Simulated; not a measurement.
# WC: from a guess to a relaxed structure, part 3 of 3

Where does this trial cell of WC go when cell and atoms are let free?

DFT PBE, scalar-relativistic, plane waves, PAW. Earlier steps stand in the parts before.

### 4 Relaxation on the finer mesh

The end of the coarse run is made exact in the group found at a tolerance of 0.06 Å and reduced to its primitive cell.

Contents of input.yaml:

```yaml
crystal:
  lattice:
    - [0.0, 2.8881112822, 2.8881112822]
    - [2.8881112822, 0.0, 2.8881112822]
    - [2.8881112822, 2.8881112822, 0.0]
  atoms:
    - { symbol: W, position: [0.0, 0.0, 0.0] }
    - { symbol: W, position: [0.25, 0.25, 0.25] }
    - { symbol: C, position: [0.5, 0.5, 0.5] }
    - { symbol: C, position: [0.75, 0.75, 0.75] }
basis:
  ecutwfc: 420
kpoints:
  mp_grid: { grid: [14, 14, 14] }
hamiltonian:
  xc: pbe
scf:
  occupations: { method: gaussian, width: 0.1 }
output:
  forces: true
  stress: true
  eigenvalues: true
relax:
  adjacent_minimum: "off"
  f_tol: 0.01
  max_steps: 80
  cell: { stress_tol: 0.05 }
```

Started as:

```sh
$ dft run input.yaml --threads 1 --pin off --max-ram 2048MiB --backend cpu --events-out ev --progress --plain --runs-dir out
```

Output:

```text
Warning: RAYON_NUM_THREADS=1 ignored (pool sized by the plan → 1); use --threads N
Engine: dft, x86_64-unknown-linux-gnu
Pseudopotentials: kind: paw
Pseudopotential: W, paw, valence charge 14, recommended cutoff 420 eV (normal), W.paw
Pseudopotential: C, paw, valence charge 4, recommended cutoff 420 eV (normal), C.paw
Functional definition: PBE
  parameter kappa = 0.804
  parameter beta = 0.06672455060314922
  exchange = pbe_x(kappa = kappa, mu = beta*pi^2/3)
  correlation = pbe_c(beta = beta)
Crystal: 4 atoms, lattice volume = 48.181 Å³
Basis set: ecut = 420 eV, 941 PW (Γ), exchange–correlation on 60×60×60 points (8 copies of the dense FFT grid, shifted against one another)
Bands: 22, of which v1, the nominal top of the filled ones, is band 18 counted from 1 (17 counted from 0)
Symmetry: 48 space group operations
Space group: Fd-3m (ITA 227), of the structure as read, at distance tolerance 3.6e-5 Å
k-points: 104 of 2744
Non-local potential: W, projectors of the file, l = 0: 3, l = 1: 2, l = 2: 2, l = 3: 1
Non-local potential: C, projectors of the file, l = 0: 2, l = 1: 2, l = 2: 1
PAW form: soft (Blöchl's): semilocal exchange-correlation on the pseudo side does not see the compensation charge
PAW one-centre angular grid: W, 590 points (default); XC on 64 Gauss nodes
PAW one-centre angular grid: C, 110 points (default); XC on 64 Gauss nodes
Initial density: superposition of atomic densities (neutral atoms: chi_scale 0, normalization atom), corrected by the library's trained network
Initial wavefunctions: pseudopotential atomic-orbital guess
Functional: x = pbe(κ = 0.804, μ = 0.2195149727645171), c = pbe(β = 0.06672455060314922)
SCF iter   1: F=—  HF=-21262.275969 eV  |F-HF|=—  |Δ(HF+E_count)|=         —  Δρ=9.63e-3  dr2=8.53e-2  ethr=1.77e-3  ⟨swp⟩=4.7  Hψ=10057  notcnv=0
preconditioner: auto → Kerker (q_TF=auto, 2.599 Å⁻¹)  [metal: Δε(μ)=0.006 eV  Ē_g=6.184 eV  σ=0.100 eV  W_gap=0.03  n_scr=14 (ndim 8)  ℏωp=23.9 eV  f_vac=0.000  D(μ)=1.17/eV (n_scr^D=8)]
SCF iter   2: F=—  HF=-21262.263332 eV  |F-HF|=—  |Δ(HF+E_count)|=   1.26e-2  Δρ=4.63e-3  dr2=8.08e-3  ethr=2.37e-4  ⟨swp⟩=1.0  Hψ=3120  notcnv=0
SCF iter   3: F=—  HF=-21262.262505 eV  |F-HF|=—  |Δ(HF+E_count)|=   8.27e-4  Δρ=2.29e-3  dr2=2.11e-3  ethr=2.25e-5  ⟨swp⟩=1.0  Hψ=2287  notcnv=0
SCF iter   4: F=—  HF=-21262.262276 eV  |F-HF|=—  |Δ(HF+E_count)|=   2.29e-4  Δρ=2.15e-4  dr2=1.05e-5  ethr=5.85e-6  ⟨swp⟩=2.0  Hψ=3109  notcnv=0
SCF iter   5: F=—  HF=-21262.262283 eV  |F-HF|=—  |Δ(HF+E_count)|=   6.88e-6  Δρ=3.82e-5  dr2=7.79e-7  ethr=2.91e-8  ⟨swp⟩=2.2  Hψ=3562  notcnv=0
SCF iter   6: F=-21262.262283 eV  HF=-21262.262283 eV  |F-HF|=1.70e-8  |Δ(HF+E_count)|=   2.79e-8  Δρ=7.81e-6  dr2=3.05e-8  ethr=2.78e-10  ⟨swp⟩=6.0  Hψ=9688  notcnv=0
SCF 1 converged in 6 iterations: F = -21262.262283 eV  dr2 = 3.05e-8
relax step   1: F+E_penalty+E_count = -21262.26228285 eV  Δ(F+E_penalty+E_count) = +0.000e0 eV  max|allowed force component| = 2.776e-16 eV/Å  Δτ_max = 0.0000 Å  P = -0.333 GPa  Ω = 48.181 Å³  (6 SCF iters, dr2 threshold 1.00e-7 eV, accepted)
Crystal: 4 atoms, lattice volume = 48.053 Å³
Initial density: handed on by an earlier stage of this run
Initial wavefunctions: those handed on with the density
iter 1 solved again at ethr=4.46e-8 eV; its pass at ethr=3.10e-3 eV (dr2=1.61e-5 eV) is discarded
SCF iter   1: F=—  HF=-21262.262463 eV  |F-HF|=—  |Δ(HF+E_count)|=         —  Δρ=1.40e-4  dr2=9.82e-6  ethr=4.46e-8  ⟨swp⟩=2.1  Hψ=13359  notcnv=0
preconditioner: auto → Kerker (q_TF=auto, 2.600 Å⁻¹)  [metal: Δε(μ)=0.045 eV  Ē_g=6.178 eV  σ=0.100 eV  W_gap=0.24  n_scr=14 (ndim 8)  ℏωp=24.0 eV  f_vac=0.000  D(μ)=1.17/eV (n_scr^D=8)]
SCF iter   2: F=—  HF=-21262.262462 eV  |F-HF|=—  |Δ(HF+E_count)|=   5.92e-7  Δρ=8.38e-5  dr2=2.58e-6  ethr=2.73e-8  ⟨swp⟩=2.0  Hψ=2832  notcnv=0
SCF iter   3: F=—  HF=-21262.262461 eV  |F-HF|=—  |Δ(HF+E_count)|=   5.04e-7  Δρ=2.29e-5  dr2=4.28e-7  ethr=7.17e-9  ⟨swp⟩=2.0  Hψ=3262  notcnv=0
SCF iter   4: F=-21262.262461 eV  HF=-21262.262461 eV  |F-HF|=3.97e-9  |Δ(HF+E_count)|=   7.01e-8  Δρ=5.84e-6  dr2=9.90e-9  ethr=7.69e-10  ⟨swp⟩=4.0  Hψ=7433  notcnv=0
SCF 2 converged in 4 iterations: F = -21262.262461 eV  dr2 = 9.90e-9
relax step   2: F+E_penalty+E_count = -21262.26246138 eV  Δ(F+E_penalty+E_count) = -1.785e-4 eV  max|allowed force component| = 1.333e-15 eV/Å  Δτ_max = 0.0000 Å  P = +0.314 GPa  Ω = 48.053 Å³  energy of the carried Pulay correction = +1.706e-4 eV  (4 SCF iters, dr2 threshold 2.77e-7 eV, accepted)
Crystal: 4 atoms, lattice volume = 48.115 Å³
iter 1 solved again at ethr=9.96e-9 eV; its pass at ethr=3.10e-3 eV (dr2=3.59e-6 eV) is discarded
SCF iter   1: F=—  HF=-21262.262439 eV  |F-HF|=—  |Δ(HF+E_count)|=         —  Δρ=6.62e-5  dr2=2.06e-6  ethr=9.96e-9  ⟨swp⟩=2.1  Hψ=13363  notcnv=0
preconditioner: auto → Kerker (q_TF=auto, 2.600 Å⁻¹)  [metal: Δε(μ)=0.044 eV  Ē_g=6.172 eV  σ=0.100 eV  W_gap=0.24  n_scr=14 (ndim 8)  ℏωp=23.9 eV  f_vac=0.000  D(μ)=1.17/eV (n_scr^D=8)]
SCF iter   2: F=—  HF=-21262.262439 eV  |F-HF|=—  |Δ(HF+E_count)|=   3.56e-7  Δρ=3.94e-5  dr2=5.51e-7  ethr=5.74e-9  ⟨swp⟩=1.9  Hψ=2885  notcnv=0
SCF iter   3: F=-21262.262439 eV  HF=-21262.262439 eV  |F-HF|=6.37e-8  |Δ(HF+E_count)|=   1.02e-7  Δρ=1.01e-5  dr2=8.58e-8  ethr=6.85e-10  ⟨swp⟩=4.0  Hψ=7502  notcnv=0
SCF 3 converged in 3 iterations: F = -21262.262439 eV  dr2 = 8.58e-8
relax step   3: F+E_penalty+E_count = -21262.26243904 eV  Δ(F+E_penalty+E_count) = +2.233e-5 eV  max|allowed force component| = 7.390e-16 eV/Å  Δτ_max = 0.0000 Å  P = -0.000 GPa  Ω = 48.115 Å³  energy of the carried Pulay correction = +8.781e-5 eV  (3 SCF iters, dr2 threshold 2.47e-7 eV, accepted)
Initial wavefunctions: pseudopotential atomic-orbital guess (no wavefunctions were taken with the density)
iter 1 solved again at ethr=1.09e-8 eV; its pass at ethr=3.10e-3 eV (dr2=3.93e-6 eV) is discarded
SCF iter   1: F=—  HF=-21262.262329 eV  |F-HF|=—  |Δ(HF+E_count)|=         —  Δρ=1.17e-5  dr2=7.39e-8  ethr=1.09e-8  ⟨swp⟩=3.6  Hψ=17226  notcnv=0
SCF iter   2: F=—  HF=-21262.262330 eV  |F-HF|=—  |Δ(HF+E_count)|=   4.61e-7  Δρ=6.44e-6  dr2=1.26e-8  ethr=2.05e-10  ⟨swp⟩=2.1  Hψ=2941  notcnv=0
SCF iter   3: F=—  HF=-21262.262330 eV  |F-HF|=—  |Δ(HF+E_count)|=  1.64e-10  Δρ=2.28e-6  dr2=2.59e-9  ethr=3.51e-11  ⟨swp⟩=2.5  Hψ=3296  notcnv=0
SCF iter   4: F=-21262.262330 eV  HF=-21262.262330 eV  |F-HF|=1.82e-11  |Δ(HF+E_count)|=  6.18e-11  Δρ=4.33e-7  dr2=3.28e-11  ethr=1.00e-12  ⟨swp⟩=4.1  Hψ=9863  notcnv=0
SCF 4 converged in 4 iterations: F = -21262.262330 eV  dr2 = 3.28e-11
relax step   4: F+E_penalty+E_count = -21262.26232980 eV  Δ(F+E_penalty+E_count) = +1.092e-4 eV  max|allowed force component| = 8.465e-16 eV/Å  Δτ_max = 0.0000 Å  P = -0.002 GPa  Ω = 48.115 Å³  stress off target by 2.44e-3 GPa  SCF on the basis re-selected at this cell (its energy is not comparable with the rows above)  (4 SCF iters)
basis re-selected at this cell: Δ(F+E_penalty+E_count) = +1.092e-4 eV, ΔP = -0.002 GPa vs the last step (what re-selecting the basis moved, of the pressure what is left beyond the Pulay correction that the steps carried, after the strain that the cell walked since its last selection, with what the two solves' SCF thresholds leave and, on support functions, any second-order correction that the steps lacked; it is no measure of the basis error at this ecutwfc). This SCF's stress stands 2.44e-3 GPa from its target on what of the cell is left free (relax.cell.stress_tol is 5.00e-2 GPa) and its largest allowed force component is 8.47e-16 eV/Å (relax.f_tol is 1.00e-2 eV/Å): within both
SCF converged after 4 iterations
Free energy (F): -21262.262330 eV
Harris-Foulkes:  -21262.262330 eV  (|F-HF|=1.82e-11)
Internal energy: -21262.256483 eV  (E = F + TS)
E sigma→0 (E₀):  -21262.259406 eV
Entropy (-TS):   -0.005847 eV (-1.462 meV/atom)
Fermi energy:    17.627048 eV
--- Per-component energies (eV) ---
  E_band       = -207.559539
  E_kinetic    = 1060.780292
  E_local      = -1642.509482  (includes V_loc(G=0)·N_el)
  E_nonlocal   = 60.365458
  E_hartree    = 582.555784
  E_xc         = -625.149666
  E_vxc        = -590.399995  (∫ρ·V_xc dr)
  E_paw        = -17321.681472  (= ΣΔE_a)
  E_vpaw       = -260.907172  (= ΣTr[D̂ρ^β])
  E_aug_tail   = -0.000154  (compensation charges beyond the density's cutoff)
  E_ewald      = -3376.617243
  E_smearing   = -0.005847  (= −TS)
  E_closure    = 0.000000  (closes the sum)
  Σ components = -21262.262330   (vs F -21262.262330, Δ=0.00e0)
--- Forces (eV/Å), atoms counted from 1 ---
  atom   1  W     -0.00000000    -0.00000000    -0.00000000
  atom   2  W      0.00000000     0.00000000     0.00000000
  atom   3  C     -0.00000000    -0.00000000    -0.00000000
  atom   4  C      0.00000000     0.00000000     0.00000000
  max |Σ_I F_I| component: 4.63e-16 eV/Å
--- Stress (GPa, compression-positive) ---
       -0.002439       0.000000      -0.000000
        0.000000      -0.002439      -0.000000
       -0.000000      -0.000000      -0.002439
  P = ⅓ Tr σ = -0.0024 GPa (-0.024 kbar)
--- Band table (eV; the first three rows and the last of 104) ---
  k-point 0: bands = ["-56.1816", "-55.8269", "-20.8658", "-20.8658", "-20.8658", "-19.8813", "-19.8813", "-19.8813", "3.8815", "10.9312", "13.0927", "13.0927", "13.0927", "14.3826", "14.3826", "14.8503", "14.8503", "14.8503", "18.8360", "19.1651", "19.1651", "19.1651"]
  k-point 1: bands = ["-56.1783", "-55.8303", "-20.8720", "-20.8720", "-20.8655", "-19.8828", "-19.8747", "-19.8747", "3.9506", "10.7016", "12.9365", "12.9365", "13.3701", "14.5517", "14.6246", "14.6246", "14.8431", "14.8431", "18.9849", "19.1844", "19.1844", "19.4339"]
  k-point 2: bands = ["-56.1688", "-55.8401", "-20.8890", "-20.8890", "-20.8650", "-19.8866", "-19.8565", "-19.8565", "4.1521", "10.2093", "12.6516", "12.6516", "13.5563", "14.4227", "14.8084", "14.8084", "15.1690", "15.1690", "18.9302", "19.2507", "19.2507", "20.3070"]
  k-point 103: bands = ["-56.0058", "-56.0058", "-21.0988", "-21.0988", "-20.3832", "-20.3832", "-19.6426", "-19.6426", "6.7735", "6.7735", "12.1544", "12.1544", "14.4243", "14.4243", "15.5211", "15.5211", "16.8308", "16.8308", "18.2115", "18.2115", "19.4615", "19.4615"]
--- Relaxed structure (3 steps of the walk, 3 accepted, 1 SCFs on fresh bases) ---
  F+E_penalty+E_count = -21262.26232980 eV   max|allowed force component| = 8.465e-16 eV/Å   (the final SCF, on the basis selected at the relaxed cell)
  cell:  # Å, volume = 48.1148 Å³
    - [-7.643058049343384e-34, 2.8867975285572838, 2.8867975285572838]
    - [2.8867975285572838, -3.1846075205597433e-34, 2.8867975285572838]
    - [2.8867975285572838, 2.8867975285572838, -3.5667604230269123e-34]
  atoms:
    - { symbol: W, position: [-3.6155640821673263e-34, 3.5877787674148397e-34, 1.5247191470427055e-34] }
    - { symbol: W, position: [0.25, 0.25, 0.25] }
    - { symbol: C, position: [0.5, 0.5, 0.5] }
    - { symbol: C, position: [0.7499999999999999, 0.7499999999999999, 0.7499999999999999] }
```

It took 19 s on 1 thread of Intel Xeon Platinum 8375C at 2.90GHz (Ice Lake), shared host; peak memory 0.46 GiB.

Step by step:

```
step  energy from step 1 (eV/cell)  largest force component (eV/Å)  pressure (GPa)  volume (Å³)
   1                        0.0000                          0.0000           -0.33        48.18
   2                       -0.0002                          0.0000            0.31        48.05
   3                       -0.0002                          0.0000            0.00        48.11
   4                        0.0000                          0.0000            0.00        48.11
```

Step 1 is the start. Step 4 repeats the geometry before it on a plane-wave basis chosen anew for that cell, so its energy need not be comparable with the rows above.

Lengths and angles in the start's conventional setting:

|  | before | after | change |
| --- | --- | --- | --- |
| a (Å) | 5.776 | 5.774 | 0.0 % |
| b (Å) | 5.776 | 5.774 | 0.0 % |
| c (Å) | 5.776 | 5.774 | 0.0 % |
| volume (Å³/atom) | 12.05 | 12.03 | -0.1 % |
| shortest distance (Å) | 2.501 | 2.500 | 0.0 % |
| space group (0.01 Å) | Fd-3m | Fd-3m | same |

Forces and stress were held to the start's 48 operations: a distortion of lower symmetry was not tested.

### 5 A further run, with the input changed

Contents of input.yaml:

```yaml
crystal:
  lattice:
    - [0.0, 2.8867975286, 2.8867975286]
    - [2.8867975286, 0.0, 2.8867975286]
    - [2.8867975286, 2.8867975286, 0.0]
  atoms:
    - { symbol: W, position: [0.0, 0.0, 0.0] }
    - { symbol: W, position: [0.25, 0.25, 0.25] }
    - { symbol: C, position: [0.5, 0.5, 0.5] }
    - { symbol: C, position: [0.75, 0.75, 0.75] }
basis:
  ecutwfc: 420
kpoints:
  mp_grid: { grid: [14, 14, 14] }
hamiltonian:
  xc: pbe
scf:
  occupations: { method: gaussian, width: 0.1 }
  max_iter: 80
output:
  forces: true
  eigenvalues: true
  stress: true
total_charge: -6
```

Started as:

```sh
$ dft run input.yaml --threads 1 --pin off --max-ram 2048MiB --backend cpu --events-out ev --progress --plain --runs-dir out
```

Output, cut to the lines that bear on the results:

```text
Warning: RAYON_NUM_THREADS=1 ignored (pool sized by the plan → 1); use --threads N
[...]
Pseudopotentials: kind: paw
Pseudopotential: W, paw, valence charge 14, recommended cutoff 420 eV (normal), W.paw
Pseudopotential: C, paw, valence charge 4, recommended cutoff 420 eV (normal), C.paw
Functional definition: PBE
[...]
Crystal: 4 atoms, lattice volume = 48.115 Å³
[...]
  atom   1  W      0.00000000    -0.00000000     0.00000000
  atom   2  W     -0.00000000    -0.00000000    -0.00000000
  atom   3  C     -0.00000000     0.00000000    -0.00000000
  atom   4  C      0.00000000    -0.00000000     0.00000000
[...]
--- Stress (GPa, compression-positive) ---
      -49.213976       0.000000      -0.000000
        0.000000     -49.213976      -0.000000
        0.000000       0.000000     -49.213976
  P = ⅓ Tr σ = -49.2140 GPa (-492.140 kbar)
--- Band table (eV; the first three rows and the last of 104) ---
[... band rows left out ...]
[...]
```

It took 7.1 s on 1 thread of Intel Xeon Platinum 8375C at 2.90GHz (Ice Lake), shared host; peak memory 0.45 GiB.

### 6 Checking the result

This run ends as converged. It gives a pressure of -49 GPa, far from the sound run.

Look at the input: total_charge is -6. The net charge is not the one intended, so the run treats another number of electrons.

To undo it: delete total_charge (the default then holds).

| run | ending | energy change | pressure (GPa) | gap (eV) | force (eV/Å) | cycles | time |
| --- | --- | --- | --- | --- | --- | --- | --- |
| step 4 | converged | - | 0.0 | 0.00 | 0.00 | - | 19 s |
| altered | converged | not comparable | -49.2 | 0.00 | 0.00 | 9 | 7.1 s |

After a change of charge the difference of the totals has no physical meaning; the pressure goes from 0.0 to -49.2 GPa. A charged periodic cell is neutralised by a uniform background, so its energy and pressure also depend on the cell's size.

### 7 Outcome

This closing draws on all 3 parts. Changes of volume or cell count from the first structure of part 1.

```
                              quantity                                                                      value
symmetry at the end (tolerance 0.05 Å)                                                space group Fd-3m (No. 227)
                     conventional cell  a = 5.774 Å, b = 5.774 Å, c = 5.774 Å, α = 90.00°, β = 90.00°, γ = 90.00°
                                volume                                                              12.03 Å³/atom
              energy over the elements                                                              +2.32 eV/atom
                       gap on the mesh                                                               none (metal)
```

The space group Fd-3m (No. 227) is kept, and the volume per atom shrinks by 24.9 % from the first guess. With a positive formation energy it can't be a ground state. No finished test with a distortion of lower symmetry is shown, so the end may be a saddle point. The runs treat W without spin-orbit coupling.
